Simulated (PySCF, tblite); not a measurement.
# C3H6F4SeSi2: geometry, infrared bands and NMR shifts

Aim: predict the infrared bands and NMR shifts of C3H6F4SeSi2 (`F/C=C(\[SiH2][Se][SiH3])C(F)(F)F`).

Computed with tblite 0.8.0 and PySCF 2.14.0, with density-fitted response routines of our own, on a single molecule in the gas phase. Atoms count from 0, in the outputs and in this text.

## (1) Starting geometry

16 atoms, charge 0, multiplicity 1; geometry from: force field or distance geometry start.

Bonds of the start (Å): F0–C1 1.36, C1–C2 1.36, C2–Si3 1.85, Si3–Se4 2.27, Se4–Si5 2.28, C2–C6 1.51, C6–F7 1.38, C6–F8 1.38, C6–F9 1.39, C1–H10 1.08, Si3–H11 1.48, Si3–H12 1.49, Si5–H13 1.47, Si5–H14 1.48, Si5–H15 1.47.

## (2) Optimising the geometry with GFN2-xTB

Job settings and geometry (Å):

```
{"job": {"kind": "relax", "xc": "GFN2-xTB", "basis": "xTB"}, "charge": 0, "multiplicity": 1}
F     -0.679500    -0.872500    -2.707700
C     -1.292000    -0.107000    -1.758900
C     -0.993400    -0.276800    -0.443900
Si     0.240000    -1.555600     0.061500
Se     2.285000    -1.071700    -0.807700
Si     2.412400     0.833900     0.431600
C     -1.697600     0.593100     0.575400
F     -3.056200     0.373000     0.525300
F     -1.441300     1.920400     0.312800
F     -1.264300     0.308100     1.865400
H     -2.013200     0.633300    -2.065700
H     -0.200400    -2.878200    -0.427300
H      0.354000    -1.637300     1.543700
H      2.230600     0.507100     1.852600
H      3.735400     1.460300     0.248200
H      1.372900     1.778600     0.014600
```

Run with:

```sh
> OMP_NUM_THREADS=1 python probes_run.py task.json out
```

One launch serves the whole session: the jobs run in the order shown.

**Question.** This job is followed by: GFN2-xTB harmonic vibrations, gas phase; GIAO PBE0/pcSseg-1 NMR shielding, non-relativistic, gas phase. Predict these results of the whole session: strongest single infrared mode (GFN2-xTB); zero-point energy (GFN2-xTB); 13C shifts against TMS (PBE0/pcSseg-1); 1H shifts against TMS (PBE0/pcSseg-1, means over atoms taken as alike); 19F shifts against CFCl3 (PBE0/pcSseg-1, means over atoms taken as alike); 29Si shifts against TMS (PBE0/pcSseg-1); 77Se shifts against Me2Se (PBE0/pcSseg-1).

**Answer**, as computed:

```
                                                                 quantity                    value
                                strongest single infrared mode (GFN2-xTB)     691 cm⁻¹, 502 km/mol
                                             zero-point energy (GFN2-xTB)            49.9 kcal/mol
                                   13C shifts against TMS (PBE0/pcSseg-1)  172.3, 134.1, 117.1 ppm
   1H shifts against TMS (PBE0/pcSseg-1, means over atoms taken as alike)     7.84, 5.31, 4.72 ppm
19F shifts against CFCl3 (PBE0/pcSseg-1, means over atoms taken as alike)         -73.9, -88.9 ppm
                                  29Si shifts against TMS (PBE0/pcSseg-1)         -44.0, -57.9 ppm
                                77Se shifts against Me2Se (PBE0/pcSseg-1)                 -622 ppm
```

In words: Over 157 steps the energy fell by 0.460 eV; of the close pairs, C2–Si3 changed most, 1.847 to 1.898 Å. All 42 modes are real, so the xTB geometry is a minimum. The strongest single mode, at 691 cm⁻¹, moves mainly H11 and H12. Unscaled tight-binding wavenumbers are off by several per cent, some by more. Its intensities can rank the bands wrongly. The most deshielded hydrogen is H10 (hydrogen on an alkene CH), at 7.84 ppm: olefinic region. At PBE0/pcSseg-1: Shielding is most anisotropic at Se4 (span 315 ppm, paramagnetic term -623 ppm). Spin-orbit coupling is left out, which matters for shieldings and couplings at and beside the heavy atoms.

Wall time with 16 atoms in the input: PBE0/pcSseg-1 NMR shielding in PySCF, 1.9 min, on one thread of AMD EPYC. The hosts were shared, so the times are rough.
